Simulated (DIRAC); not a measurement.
# SVWN5/dyall-av3z (X2C-SO, amfi charge 2, uncontracted yes) run of GaSe−

What is the energy change on altering one bond length of GaSe− at SVWN5/dyall-av3z (X2C-SO, amfi charge 2, uncontracted yes)? 

The calculation is run with DIRAC 26.1 (patched).

15 further runs of the same task are left out: 3 that didn't finish, 12 set aside as unsound or not needed.

### 1 The molecule

GaSe−: 2 atoms, total charge -1, spin state singlet. The shape was relaxed beforehand at HF/sfX2C.

Bond lengths: Ga1–Se2 2.252 Å.

### 2 A single-point energy at SVWN5/dyall-av3z (X2C-SO, amfi charge 2, uncontracted yes)

GaSe.mol reads:

```
DIRAC
GaSe
basis from the library
C   2 -1           A
       31.    1
Ga        0.00000000      0.00000000      0.00000000
LARGE BASIS dyall.av3z
       34.    1
Se        0.00000000      0.00000000      2.25249148
LARGE BASIS dyall.av3z
FINISH
```

run.inp reads:

```
**DIRAC
.TITLE
 GaSe SVWN5
.WAVE FUNCTION
.PROPERTIES
**HAMILTONIAN
.X2C
.DFT
LDA
*AMFI
.AMFICH
 +2
**INTEGRALS
*READIN
.UNCONTRACT
**WAVE FUNCTION
.SCF
**PROPERTIES
.DIPOLE
**END OF INPUT
```

The run is started by

```bash
$ pam --inp=run.inp --mol=GaSe.mol --noarch --mw=163 --aw=368
```

The log of the run, shortened:

```text
[...]
   for large components
[...]
 Ordinary (field-free non-relativistic) Hamiltonian integrals not calculated.
[...]
Full group is:  C(oo,v)
Represented as: C2v
[...]
 * Kohn-Sham calculation using the xc functional: LDA
[...]
   Total charge of atoms =  65
[...]
 * Number of fermion irreps: 1
[...]
It.    1    -2314.032487439      0.00D+00  0.00D+00  0.00D+00               0.11661386s   Atom. scrpot
[...]
It.   18    -4367.454348691     -2.03D-10 -7.43D-08  3.70D-08   DIIS   9    2.24300000s   LL
[...]
* Convergence after   18 iterations.
[...]
                                   TOTAL ENERGY
                                   ------------
   Charge of molecule : -1
   Electronic energy                        :    -4615.0702819216558
   Other contributions to the total energy
   Nuclear repulsion energy                 :      247.6159332302451
[...]
   Total energy                             :    -4367.4543486914108
[...]
  * Closed shell, f = 1.0000
    -457.926035400  ( 2)       -374.614775398  ( 2)        -58.626488136  ( 2)        -52.602414344  ( 2)        -51.101018945  ( 2)
     -46.049672862  ( 2)        -40.776734732  ( 2)        -39.783904692  ( 2)         -7.527247698  ( 2)         -5.469881227  ( 2)
      -5.258069628  ( 2)         -5.201371676  ( 2)         -3.499133843  ( 2)         -3.366023519  ( 2)         -1.700711190  ( 2)
      -1.669579472  ( 2)         -0.513054571  ( 2)         -0.497729923  ( 2)         -0.398111141  ( 2)         -0.151464044  ( 2)
[...]
  * Closed shell, f = 1.0000
     -51.101041934  ( 2)        -39.785484837  ( 2)         -5.257803403  ( 2)         -3.370338700  ( 2)         -1.700089738  ( 2)
      -1.669100138  ( 2)         -0.513885751  ( 2)         -0.495118058  ( 2)         -0.015152310  ( 2)
  * Virtual eigenvalues, f = 0.0000
       0.086178396  ( 2)          0.107522437  ( 2)          0.162744252  ( 2)          0.169689940  ( 2)          0.189946030  ( 2)
[...]
  * Closed shell, f = 1.0000
      -1.668691294  ( 2)         -0.498545424  ( 2)
  * Virtual eigenvalues, f = 0.0000
       0.169728728  ( 2)          0.300234961  ( 2)          0.388178737  ( 2)          0.431082339  ( 2)          0.482933626  ( 2)
       0.658939782  ( 2)          0.762119609  ( 2)          0.873331735  ( 2)          1.029428517  ( 2)          1.236723932  ( 2)
[...]
* HOMO - LUMO gap:
    E(LUMO) :     0.08505578 au (symmetry E1 )
  - E(HOMO) :    -0.00598662 au (symmetry E1 )
  ------------------------------------------
    gap     :     0.09104240 au
[...]
* Dipole moment:
          Electronic               Nuclear                  Total
          contribution             contribution             contribution
----------------------------------------------------------------------------
x         0.00000000 Debye         0.00000000 Debye         0.00000000 Debye
y         0.00000000 Debye         0.00000000 Debye         0.00000000 Debye
z         8.79074005 Debye        -9.73613362 Debye        -0.94539357 Debye
----------------------------------------------------------------------------
[...]
```

It took 50 s on 1 thread of Arm Neoverse V2, shared host; peak memory 0.23 GiB.

### 3 The distorted shape, same level

GaSe.mol reads:

```
INTGRL
GaSe
basis from the library
C   2 -1           A
       31.    1
Ga        0.00000000      0.00000000     -0.43200000
LARGE BASIS dyall.av3z
       34.    1
Se        0.00000000      0.00000000      2.16000000
LARGE BASIS dyall.av3z
FINISH
```

Edit run.inp of step 2 so:

```diff
@@ -1,4 +1,5 @@
+! energy
 **DIRAC
 .TITLE
- GaSe SVWN5
+ GaSe
 .WAVE FUNCTION
@@ -19,2 +20,2 @@
 .DIPOLE
-**END OF INPUT
+*END OF INPUT
```

The run is started by

```bash
$ pam --inp=run.inp --mol=GaSe.mol --noarch --mw=163 --aw=368
```

The log of the run, shortened:

```text
[...]
   for large components
[...]
 Ordinary (field-free non-relativistic) Hamiltonian integrals not calculated.
[...]
Full group is:  C(oo,v)
Represented as: C2v
[...]
 * Kohn-Sham calculation using the xc functional: LDA
[...]
   Total charge of atoms =  65
[...]
 * Number of fermion irreps: 1
[...]
It.    1    -2344.070497432      0.00D+00  0.00D+00  0.00D+00               0.11641598s   Atom. scrpot
[...]
It.   19    -4367.434940330     -1.23D-10 -8.74D-07  9.03D-08   DIIS   9    2.23000000s   LL
[...]
* Convergence after   19 iterations.
[...]
                                   TOTAL ENERGY
                                   ------------
   Charge of molecule : -1
   Electronic energy                        :    -4582.6173399880145
   Other contributions to the total energy
   Nuclear repulsion energy                 :      215.1823996579382
[...]
   Total energy                             :    -4367.4349403300766
[...]
  * Closed shell, f = 1.0000
    -457.923764360  ( 2)       -374.638165587  ( 2)        -58.623027337  ( 2)        -52.599124689  ( 2)        -51.097864124  ( 2)
     -46.071440473  ( 2)        -40.798732224  ( 2)        -39.805999395  ( 2)         -7.522948651  ( 2)         -5.465545955  ( 2)
      -5.253949406  ( 2)         -5.222690265  ( 2)         -3.520422906  ( 2)         -3.387272535  ( 2)         -1.696168241  ( 2)
      -1.664972712  ( 2)         -0.530504420  ( 2)         -0.514519585  ( 2)         -0.381425318  ( 2)         -0.159912747  ( 2)
[...]
* HOMO - LUMO gap:
    E(LUMO) :     0.07219210 au (symmetry E1 )
  - E(HOMO) :    -0.00125688 au (symmetry E1 )
  ------------------------------------------
    gap     :     0.07344899 au
[...]
* Dipole moment:
          Electronic               Nuclear                  Total
          contribution             contribution             contribution
----------------------------------------------------------------------------
x         0.00000000 Debye         0.00000000 Debye         0.00000000 Debye
y         0.00000000 Debye         0.00000000 Debye         0.00000000 Debye
z         8.48320145 Debye       -11.20361989 Debye        -2.72041844 Debye
----------------------------------------------------------------------------
[...]
```

It took 51 s on 1 thread of Arm Neoverse V2, shared host; peak memory 0.23 GiB.

### 4 Summary of results

Level: SVWN5/dyall-av3z (X2C-SO, amfi charge 2, uncontracted yes).

| quantity | value |
| --- | --- |
| first shape: total energy | -4367.45435 Eh |
| first shape: HOMO energy | -0.16 eV |
| first shape: LUMO energy | 2.31 eV |
| first shape: HOMO–LUMO gap (to an unbound level, set by the basis) | 2.48 eV |
| distorted shape: total energy | -4367.43494 Eh |
| distorted shape: HOMO energy | -0.03 eV |
| distorted shape: LUMO energy | 1.96 eV |
| distorted shape: HOMO–LUMO gap (to an unbound level, set by the basis) | 2.00 eV |
| energy change with the Ga1–Se2 bond stretched from 2.252 to 2.592 Å | 0.528 eV |

What this shows: With the Ga1–Se2 bond stretched from 2.252 to 2.592 Å the energy rises by 0.53 eV (12.2 kcal/mol). The first shape isn't relaxed at this level, so the change isn't measured from a minimum.
